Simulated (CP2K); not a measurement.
# C2HF2Ge (SMILES C#[C][Ge]([F])[F]) at GFN1-xTB

Aim: the vertical doublet–quartet gap of C2HF2Ge at GFN1-xTB, from 2 runs. 

Program for the calculation: CP2K 2026.2.

3 further runs of the same task are left out: 2 that didn't finish, 1 set aside as unsound or not needed. Runs told in other sessions of the task aren't counted.

## (1) The system as given

C2HF2Ge: 6 atoms, total charge 0, spin state doublet. As SMILES, `C#[C][Ge]([F])[F]`. Geometry: relaxed at PBE0-D4/def2-TZVP.

Bond lengths: C1–C2 1.206 Å, C2–Ge3 1.892 Å, Ge3–F4 1.728 Å, Ge3–F5 1.728 Å, C1–H6 1.067 Å. Angles: C1–C2–Ge3 171.1°, C2–Ge3–F4 108.5°, C2–Ge3–F5 108.5°, F4–Ge3–F5 104.7°, C2–C1–H6 178.2°.

## (2) The energy at GFN1-xTB

Contents of gas.inp:

```
&GLOBAL
 PROJECT gas
 RUN_TYPE ENERGY
 PRINT_LEVEL MEDIUM
&END GLOBAL

&FORCE_EVAL
 METHOD QUICKSTEP
 &DFT
  CHARGE 0
  MULTIPLICITY 2
  UKS T
  &QS
   METHOD XTB
   EPS_DEFAULT 1.0E-10
   &XTB
    GFN_TYPE 1
    CHECK_ATOMIC_CHARGES F
   &END XTB
  &END QS
  &POISSON
   PERIODIC NONE
   POISSON_SOLVER ANALYTIC
  &END POISSON
  &SCF
   SCF_GUESS ATOMIC
   EPS_SCF 1.0E-06
   MAX_SCF 40
   &OT ON
    MINIMIZER DIIS
    PRECONDITIONER FULL_SINGLE_INVERSE
   &END OT
   &OUTER_SCF
    EPS_SCF 1.0E-06
    MAX_SCF 10
   &END OUTER_SCF
  &END SCF
  &PRINT
   &MOMENTS
    PERIODIC F
    REFERENCE COM
    MAX_MOMENT 1
   &END MOMENTS
   &MO_CUBES
    NLUMO 1
    NHOMO -1
    WRITE_CUBE F
   &END MO_CUBES
   &HIRSHFELD OFF
   &END HIRSHFELD
  &END PRINT
 &END DFT
 &SUBSYS
  &CELL
   ABC [angstrom] 11.4 12.6 14.8
   PERIODIC NONE
  &END CELL
  &COORD
   C     -0.190100     0.518400     1.692900
   C     -0.131400     0.204200     0.530300
   Ge    -0.289600    -0.139700    -1.323100
   F     -0.276600    -1.850600    -1.565100
   F      1.142900     0.424100    -2.108200
   H     -0.213200     0.779700     2.727000
  &END COORD
  &TOPOLOGY
   &CENTER_COORDINATES
   &END CENTER_COORDINATES
  &END TOPOLOGY
 &END SUBSYS
&END FORCE_EVAL
```

Run with:

```sh
OMP_NUM_THREADS=1 cp2k.psmp gas.inp > gas.out
```

The log of the run:

```text
CP2K| version string:                                       CP2K version 2026.2
[...]
 GLOBAL| Method name                                                        CP2K
[...]
 GLOBAL| Run type                                                         ENERGY
[...]
                             - Atoms:                                          6
[...]
                             - Spherical basis functions:                     27
[...]
 Number of electrons:                                                         14
[...]
     1 OT DIIS     0.80E-01    0.0     0.15423235       -16.1751063319 -1.62E+01
[...]
    33 OT DIIS     0.80E-01    0.0     0.00000080       -16.6320909868 -2.26E-10
  *** SCF run converged in    33 steps ***
[...]
 TB_DIPOLE| Moment [Debye]         -2.08403592       1.81699207       2.16521159
 TB_DIPOLE| Derivative [a.u.]       0.00000000       0.00000000       0.00000000
[...]
 ENERGY| Total FORCE_EVAL ( QS ) energy [hartree]            -16.632090986833884
[...]
```

Run time: 0.65 s. Hardware: 1 thread of Arm Neoverse V2, shared host.

## (3) The quartet

Contents of calc.inp:

```
&GLOBAL
  PROJECT calc
  RUN_TYPE ENERGY
  PRINT_LEVEL MEDIUM
&END

&FORCE_EVAL
  METHOD QS
  &DFT
    CHARGE 0
    MULTIPLICITY 4
    LSD T
    # Quickstep
    &QS
      METHOD XTB
      EPS_DEFAULT 1.0E-10
      &XTB
        GFN_TYPE 1
        CHECK_ATOMIC_CHARGES F
      &END
    &END
    # isolated system
    &POISSON
      PERIODIC NONE
      POISSON_SOLVER ANALYTIC
    &END
    # self-consistent field
    &SCF
      SCF_GUESS ATOMIC
      EPS_SCF 1.0E-06
      MAX_SCF 40
      &OT ON
        MINIMIZER DIIS
        PRECONDITIONER FULL_SINGLE_INVERSE
      &END
      &OUTER_SCF
        EPS_SCF 1.0E-06
        MAX_SCF 10
      &END
    &END
    # extra output
    &PRINT
      &MOMENTS
        PERIODIC F
        REFERENCE COM
        MAX_MOMENT 1
      &END
      &MO_CUBES
        NLUMO 1
        NHOMO -1
        WRITE_CUBE F
      &END
      &HIRSHFELD OFF
      &END
    &END
  &END
  # atoms, cell and kinds
  &SUBSYS
    &CELL
      ABC [angstrom] 11.4 12.6 14.8
      PERIODIC NONE
    &END
    &COORD
      C     -0.190100     0.518400     1.692900
      C     -0.131400     0.204200     0.530300
      Ge    -0.289600    -0.139700    -1.323100
      F     -0.276600    -1.850600    -1.565100
      F      1.142900     0.424100    -2.108200
      H     -0.213200     0.779700     2.727000
    &END
    &TOPOLOGY
      &CENTER_COORDINATES
      &END
    &END
  &END
&END
```

Run with:

```sh
OMP_NUM_THREADS=1 cp2k.psmp -i calc.inp -o calc.out
```

The log of the run:

```text
CP2K| version string:                                       CP2K version 2026.2
[...]
 GLOBAL| Method name                                                        CP2K
[...]
 GLOBAL| Run type                                                         ENERGY
[...]
                             - Atoms:                                          6
[...]
                             - Spherical basis functions:                     27
[...]
 Number of electrons:                                                         15
[...]
     1 OT DIIS     0.80E-01    0.0     0.14071160       -15.9932333873 -1.60E+01
[...]
     9 OT DIIS     0.80E-01    0.0     0.00000087       -16.3920881268 -3.48E-10
  *** SCF run converged in     9 steps ***
[...]
 TB_DIPOLE| Moment [Debye]         -2.01979714       1.85058324       2.47195832
 TB_DIPOLE| Derivative [a.u.]       0.00000000       0.00000000       0.00000000
[...]
 ENERGY| Total FORCE_EVAL ( QS ) energy [hartree]            -16.392088126813839
[...]
```

Wall time 0.81 s (1 thread of Arm Neoverse V2, shared host).

## (4) Outcome

Level: GFN1-xTB.

| quantity | value |
| --- | --- |
| doublet: total energy | -16.63209 Eh |
| doublet: dipole moment (from atomic charges alone) | 3.51 D |
| doublet: HOMO energy (highest over α and β) | -10.51 eV |
| doublet: dispersion energy | -4.10 kJ/mol |
| quartet: total energy | -16.39209 Eh |
| quartet: dipole moment (from atomic charges alone) | 3.69 D |
| quartet: HOMO energy (highest over α and β) | -6.88 eV |
| quartet: dispersion energy | -4.10 kJ/mol |
| vertical energy of the quartet above the doublet | 6.531 eV |

The method runs without spin polarisation, so open shells lack the exchange term that lowers high spin: such gaps come out too high and can have the wrong sign. At this shape the quartet lies 6.53 eV (630 kJ/mol) above the doublet. The dipole (doublet) comes from point charges on the atoms alone, without atomic dipoles, so it is partial. The dipole (quartet) comes from point charges on the atoms alone, without atomic dipoles, so it is partial.
